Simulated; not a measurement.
# MoHSO2F: an energy map over angle O1–Mo2–O3 and dihedral O1–Mo2–O3–H6

How does the energy of FHMoO₂S, SMILES [O]=[Mo]([OH])([F])=[S] change over two coordinates at once? A grid of runs gives the map.

Computed with an electronic-structure code. Level: RKS PBE0-D4/def2-TZVP.

### 1 Where the work starts

SMILES `[O]=[Mo]([OH])([F])=[S]`, 6 atoms, charge 0, spin multiplicity 1.

Atoms are counted from 1 here; the program's logs count them from 0.

Bond lengths: O1–Mo2 1.689 Å, Mo2–O3 1.873 Å, Mo2–F4 1.856 Å, Mo2–S5 2.134 Å, O3–H6 0.978 Å. Angles: O1–Mo2–O3 109.6°, O1–Mo2–F4 109.8°, O1–Mo2–S5 108.1°, O3–Mo2–F4 111.6°, O3–Mo2–S5 108.3°, F4–Mo2–S5 109.5°, Mo2–O3–H6 122.3°.

Coordinates:

| atom | x (Å) | y (Å) | z (Å) |
| --- | --- | --- | --- |
| O1 | -1.39821 | 0.22542 | 1.05994 |
| Mo2 | -0.30629 | 0.12009 | -0.22408 |
| O3 | 1.32044 | -0.57716 | 0.38910 |
| F4 | -1.02913 | -0.92328 | -1.57828 |
| S5 | 0.04569 | 2.09330 | -0.95757 |
| H6 | 1.40960 | -1.00237 | 1.26478 |

This geometry comes from a loose relaxation at PBE in a small basis, which is not shown.

### 2 The minimum at this level

input.yaml

```yaml
crystal:
  periodic: [false, false, false]
  atoms:
    - { symbol: O, position_ang: [-1.398206, 0.225425, 1.059942] }
    - { symbol: Mo, position_ang: [-0.306287, 0.120086, -0.224078] }
    - { symbol: O, position_ang: [1.320437, -0.57716, 0.3891] }
    - { symbol: F, position_ang: [-1.029127, -0.923284, -1.578279] }
    - { symbol: S, position_ang: [0.045686, 2.093305, -0.957569] }
    - { symbol: H, position_ang: [1.409598, -1.002372, 1.264784] }
basis:
  gaussian: { orbitals: def2-TZVP }
hamiltonian:
  xc: pbe0
  dispersion: d4
output:
  forces: true
relax:
  f_tol: 0.003
  max_steps: 120
```

The run is started by

```sh
> dft run input.yaml --threads 1 --pin off --max-ram 2560MiB --backend cpu --events-out ev --progress --plain --runs-dir out
```

Standard output, cut to the lines that bear on the results:

```text
Warning: RAYON_NUM_THREADS=1 ignored (pool sized by the plan → 1); use --threads N
[...]
Functional definition: PBE0
[...]
1151 factors; their error is unknown
[...]
mean field -19515.66954292 eV, -717.1876275062 hartree, gradient 5.8e-5 eV, S^2 0.000000; 0 other end points of the search recorded, 0 dependent functions left out
[...]
reference -19515.66958118 eV, -717.1876289124 hartree; 28, 28 occupied and 148, 148 virtual orbitals, 1151 factors
relax step   1: F+E_penalty+E_count = -19515.81998122 eV  Δ(F+E_penalty+E_count) = +0.000e0 eV  max|allowed force component| = 1.116e0 eV/Å  Δτ_max = 0.0000 Å  (33 SCF iters, accepted)
[...]
relax step   7: F+E_penalty+E_count = -19515.86946232 eV  Δ(F+E_penalty+E_count) = -3.380e-5 eV  max|allowed force component| = 7.358e-3 eV/Å  Δτ_max = 0.0056 Å  (40 SCF iters, accepted)
[...]
relax step   8: F+E_penalty+E_count = -19515.86946484 eV  Δ(F+E_penalty+E_count) = -2.518e-6 eV  max|allowed force component| = 1.062e-3 eV/Å  Δτ_max = 0.0008 Å  (41 SCF iters, accepted)
1151 factors; their error is unknown
[...]
mean field -19515.71753609 eV, -717.1893912228 hartree, gradient 1.6e-5 eV, S^2 0.000000; 1 other end points of the search recorded, 0 dependent functions left out
[...]
reference -19515.71757419 eV, -717.1893926229 hartree; 28, 28 occupied and 148, 148 virtual orbitals, 1151 factors
Total energy: -19515.86950293 eV, -717.1949759014 hartree
Atom 0 at    -1.383863     0.226872     1.044121 Å, force     0.000134     0.000276     0.000572 eV/Å
Atom 1 at    -0.304351     0.127407    -0.218717 Å, force    -0.000810    -0.000581    -0.001030 eV/Å
Atom 2 at     1.304436    -0.573719     0.386831 Å, force    -0.000648     0.000137    -0.000450 eV/Å
Atom 3 at    -1.012271    -0.917797    -1.557566 Å, force     0.001062    -0.000036     0.000723 eV/Å
Atom 4 at     0.041257     2.070592    -0.946637 Å, force     0.000331     0.000162     0.000331 eV/Å
Atom 5 at     1.396894    -0.997355     1.245869 Å, force    -0.000069     0.000043    -0.000146 eV/Å
Dipole moment:     0.299663    -0.306136     0.316907 e Å
```

It took 97 s on 1 thread of Arm Neoverse V1, shared host; peak memory 0.39 GiB.

Step by step:

| step | energy from step 1 (eV) | largest force component (eV/Å) |
| --- | --- | --- |
| 1 | 0.0000 | 1.1163 |
| 2 | -0.0422 | 0.6523 |
| 3 | -0.0491 | 0.0839 |
| 4 | -0.0494 | 0.0264 |
| 5 | -0.0494 | 0.0153 |
| 6 | -0.0494 | 0.0109 |
| 7 | -0.0495 | 0.0074 |
| 8 | -0.0495 | 0.0011 |

Bonds that changed most:

| bond | before (Å) | after (Å) | change (Å) |
| --- | --- | --- | --- |
| Mo2–S5 | 2.134 | 2.104 | -0.031 |
| O1–Mo2 | 1.689 | 1.664 | -0.024 |
| Mo2–O3 | 1.873 | 1.856 | -0.017 |
| Mo2–F4 | 1.856 | 1.840 | -0.016 |
| O3–H6 | 0.978 | 0.962 | -0.015 |

### 3 Plan of the scan

The axes are (1) angle O1–Mo2–O3: 7 values from 74.7 to 144.7 °; (2) dihedral O1–Mo2–O3–H6: 8 values from −180 to 135 °, periodic.

Nothing else is relaxed (all other coordinates rigid). Energies count from the relaxed molecule at the same level. Points are written as (first, second).

Of the runs on the grid, 3 are shown in the steps below; the others differ only in the two coordinates.

### 4 Point (109.7°, −135°)

input.yaml

```yaml
crystal:
  periodic: [false, false, false]
  atoms:
    - { symbol: O, position_ang: [-1.38379, 0.226832, 1.044187] }
    - { symbol: Mo, position_ang: [-0.304351, 0.127407, -0.218717] }
    - { symbol: O, position_ang: [1.304436, -0.573719, 0.386831] }
    - { symbol: F, position_ang: [-1.012271, -0.917797, -1.557566] }
    - { symbol: S, position_ang: [0.041257, 2.070592, -0.946637] }
    - { symbol: H, position_ang: [2.158118, -0.200755, 0.145822] }
basis:
  gaussian: { orbitals: def2-TZVP }
hamiltonian:
  xc: pbe0
  dispersion: d4
output:
  forces: true
```

The run is started by

```sh
> dft run input.yaml --threads 1 --pin off --max-ram 2560MiB --backend cpu --events-out ev --progress --plain --runs-dir out
```

Standard output, cut to the lines that bear on the results:

```text
Warning: RAYON_NUM_THREADS=1 ignored (pool sized by the plan → 1); use --threads N
[...]
Functional definition: PBE0
[...]
1151 factors; their error is unknown
[...]
mean field -19515.74652991 eV, -717.1904567259 hartree, gradient 4.8e-5 eV, S^2 0.000000; 0 other end points of the search recorded, 0 dependent functions left out
[...]
reference -19515.74656869 eV, -717.1904581511 hartree; 28, 28 occupied and 148, 148 virtual orbitals, 1151 factors
Total energy: -19515.89874424 eV, -717.1960504996 hartree
Atom 0 at    -1.383790     0.226832     1.044187 Å, force     0.073908    -0.052456     0.035939 eV/Å
Atom 1 at    -0.304351     0.127407    -0.218717 Å, force     0.016263     0.096645    -0.082143 eV/Å
Atom 2 at     1.304436    -0.573719     0.386831 Å, force    -0.071137     0.020134     0.049453 eV/Å
Atom 3 at    -1.012271    -0.917797    -1.557566 Å, force     0.013016     0.002070    -0.000892 eV/Å
Atom 4 at     0.041257     2.070592    -0.946637 Å, force    -0.023855    -0.035852    -0.005489 eV/Å
Atom 5 at     2.158118    -0.200755     0.145822 Å, force    -0.008196    -0.030540     0.003131 eV/Å
Dipole moment:     0.547253    -0.012609    -0.078825 e Å
```

Run time: 9.7 s. Hardware: 1 thread of Arm Neoverse V1, shared host; peak memory 0.38 GiB.

On the map this point reads −0.029 eV.

### 5 Grid point (144.7°, 45°)

input.yaml

```yaml
crystal:
  periodic: [false, false, false]
  atoms:
    - { symbol: O, position_ang: [-1.845582, 0.571375, 0.225691] }
    - { symbol: Mo, position_ang: [-0.304351, 0.127407, -0.218717] }
    - { symbol: O, position_ang: [1.304436, -0.573719, 0.386831] }
    - { symbol: F, position_ang: [-1.012271, -0.917797, -1.557566] }
    - { symbol: S, position_ang: [0.041257, 2.070592, -0.946637] }
    - { symbol: H, position_ang: [1.352558, -1.3397, 0.967279] }
basis:
  gaussian: { orbitals: def2-TZVP }
hamiltonian:
  xc: pbe0
  dispersion: d4
output:
  forces: true
```

The run is started by

```sh
> dft run input.yaml --threads 1 --pin off --max-ram 2560MiB --backend cpu --events-out ev --progress --plain --runs-dir out
```

Standard output, cut to the lines that bear on the results:

```text
Warning: RAYON_NUM_THREADS=1 ignored (pool sized by the plan → 1); use --threads N
[...]
Functional definition: PBE0
[...]
1151 factors; their error is unknown
[...]
mean field -19514.21121431 eV, -717.1340349185 hartree, gradient 4.3e-5 eV, S^2 0.000000; 0 other end points of the search recorded, 0 dependent functions left out
[...]
reference -19514.21125618 eV, -717.1340364572 hartree; 28, 28 occupied and 148, 148 virtual orbitals, 1151 factors
Total energy: -19514.36310586 eV, -717.1396168300 hartree
Atom 0 at    -1.845582     0.571375     0.225691 Å, force    -0.582644    -1.287084     2.938525 eV/Å
Atom 1 at    -0.304351     0.127407    -0.218717 Å, force    -2.339380     2.939610    -3.209998 eV/Å
Atom 2 at     1.304436    -0.573719     0.386831 Å, force     0.193880    -1.032022     1.298500 eV/Å
Atom 3 at    -1.012271    -0.917797    -1.557566 Å, force     0.936953    -0.523727    -0.616935 eV/Å
Atom 4 at     0.041257     2.070592    -0.946637 Å, force     1.382817    -0.137440    -0.582981 eV/Å
Atom 5 at     1.352558    -1.339700     0.967279 Å, force     0.408375     0.040663     0.172889 eV/Å
Dipole moment:     0.367992    -0.429304     0.529538 e Å
```

Wall time 10 s (1 thread of Arm Neoverse V1, shared host); peak memory 0.38 GiB.

That is 1.51 eV from the zero.

### 6 The run at (86.4°, −90°)

input.yaml

```yaml
crystal:
  periodic: [false, false, false]
  atoms:
    - { symbol: O, position_ang: [-0.842678, -0.031278, 1.348134] }
    - { symbol: Mo, position_ang: [-0.304351, 0.127407, -0.218717] }
    - { symbol: O, position_ang: [1.304436, -0.573719, 0.386831] }
    - { symbol: F, position_ang: [-1.012271, -0.917797, -1.557566] }
    - { symbol: S, position_ang: [0.041257, 2.070592, -0.946637] }
    - { symbol: H, position_ang: [2.018485, -0.022968, 0.72264] }
basis:
  gaussian: { orbitals: def2-TZVP }
hamiltonian:
  xc: pbe0
  dispersion: d4
output:
  forces: true
```

The run is started by

```sh
> dft run input.yaml --threads 1 --pin off --max-ram 2560MiB --backend cpu --events-out ev --progress --plain --runs-dir out
```

Standard output, cut to the lines that bear on the results:

```text
Warning: RAYON_NUM_THREADS=1 ignored (pool sized by the plan → 1); use --threads N
[...]
Functional definition: PBE0
[...]
1151 factors; their error is unknown
[...]
mean field -19514.94821950 eV, -717.1611193595 hartree, gradient 2.5e-5 eV, S^2 0.000000; 0 other end points of the search recorded, 0 dependent functions left out
[...]
reference -19514.94825903 eV, -717.1611208124 hartree; 28, 28 occupied and 148, 148 virtual orbitals, 1151 factors
Total energy: -19515.09998933 eV, -717.1666967980 hartree
Atom 0 at    -0.842678    -0.031278     1.348134 Å, force    -2.189239     1.147556    -0.108824 eV/Å
Atom 1 at    -0.304351     0.127407    -0.218717 Å, force     1.816725    -1.493597     0.946152 eV/Å
Atom 2 at     1.304436    -0.573719     0.386831 Å, force     0.882050     0.108135    -1.232939 eV/Å
Atom 3 at    -1.012271    -0.917797    -1.557566 Å, force    -0.313397    -0.104439     0.130503 eV/Å
Atom 4 at     0.041257     2.070592    -0.946637 Å, force    -0.263246     0.450351     0.414805 eV/Å
Atom 5 at     2.018485    -0.022968     0.722640 Å, force     0.067108    -0.108005    -0.149697 eV/Å
Dipole moment:     0.302427     0.107966    -0.008394 e Å
```

It took 9.9 s on 1 thread of Arm Neoverse V1, shared host; peak memory 0.38 GiB.

On the map this point reads 0.77 eV.

### 7 Energy over the grid

56 points were computed. Energies in eV, from the relaxed molecule at the same level:

| dihedral O1–Mo2–O3–H6 (°) ↓, angle O1–Mo2–O3 (°) → | 74.7 | 86.4 | 98.0 | 109.7 | 121.4 | 133.0 | 144.7 |
| --- | --- | --- | --- | --- | --- | --- | --- |
| 135 | 1.88 | 0.87 | 0.36 | 0.21 | 0.40 | 0.92 | 1.79 |
| 90 | 2.15 | 0.97 | 0.38 | 0.19 | 0.34 | 0.83 | 1.67 |
| 45 | 1.87 | 0.77 | 0.22 | 0.04 | 0.19 | 0.67 | 1.51 |
| 0 | 1.71 | 0.68 | 0.16 | 0.01 | 0.17 | 0.65 | 1.50 |
| −45 | 1.85 | 0.76 | 0.22 | 0.05 | 0.22 | 0.71 | 1.56 |
| −90 | 1.92 | 0.77 | 0.20 | 0.03 | 0.20 | 0.71 | 1.58 |
| −135 | 1.62 | 0.61 | 0.11 | −0.03 | 0.17 | 0.71 | 1.61 |
| −180 | 1.51 | 0.61 | 0.16 | 0.05 | 0.26 | 0.81 | 1.72 |

The dipole moment (D) at each point:

```csv
"dihedral O1–Mo2–O3–H6 (°) ↓, angle O1–Mo2–O3 (°) →",74.7,86.4,98.0,109.7,121.4,133.0,144.7
135,1.99,2.33,2.62,2.84,2.98,3.05,3.09
90,1.81,2.06,2.37,2.67,2.93,3.15,3.37
45,1.43,1.70,2.12,2.56,2.97,3.36,3.72
0,1.12,1.49,2.02,2.54,3.05,3.51,3.95
−45,0.78,1.27,1.86,2.41,2.90,3.35,3.77
−90,1.10,1.54,2.03,2.46,2.82,3.13,3.40
−135,1.42,1.91,2.33,2.66,2.89,3.03,3.11
−180,1.71,2.17,2.53,2.79,2.94,2.99,2.98
```

Energy (eV) at eleven even steps along the easiest path on the interpolated surface, from its minimum near (109.7°, −135°): −0.03, −0.03, −0.01, 0.02, 0.04, 0.05, 0.05, 0.04, 0.03, 0.01, 0.00.

### 8 Outcome

| quantity | value |
| --- | --- |
| lowest point | (109.7°, −135°), −0.029 eV |
| highest computed point | (74.7°, 90°), 2.17 eV above the lowest |
| dipole moment (D) | 0.78 at (74.7°, −45°) to 3.95 at (144.7°, 0°); 2.66 at the lowest point |
| time for the whole task | 12 min on 1 thread, shared host |

**Reading.** The lowest computed point is at (109.7°, −135°), −0.029 eV from the relaxed molecule at the same level. There is a further well near (109.7°, 0°) (0.035 eV above the lowest at that grid point). The highest computed point, (74.7°, 90°), lies 2.17 eV above the lowest. On the interpolated surface the easiest way out of the lowest well to the well at (109.7°, 0°) passes a barrier of about 0.083 eV. Round the minimum the valley is somewhat tilted: raising angle O1–Mo2–O3 shifts the best value of dihedral O1–Mo2–O3–H6 upwards (coupling k₁₂/√(k₁₁k₂₂) about −0.1).
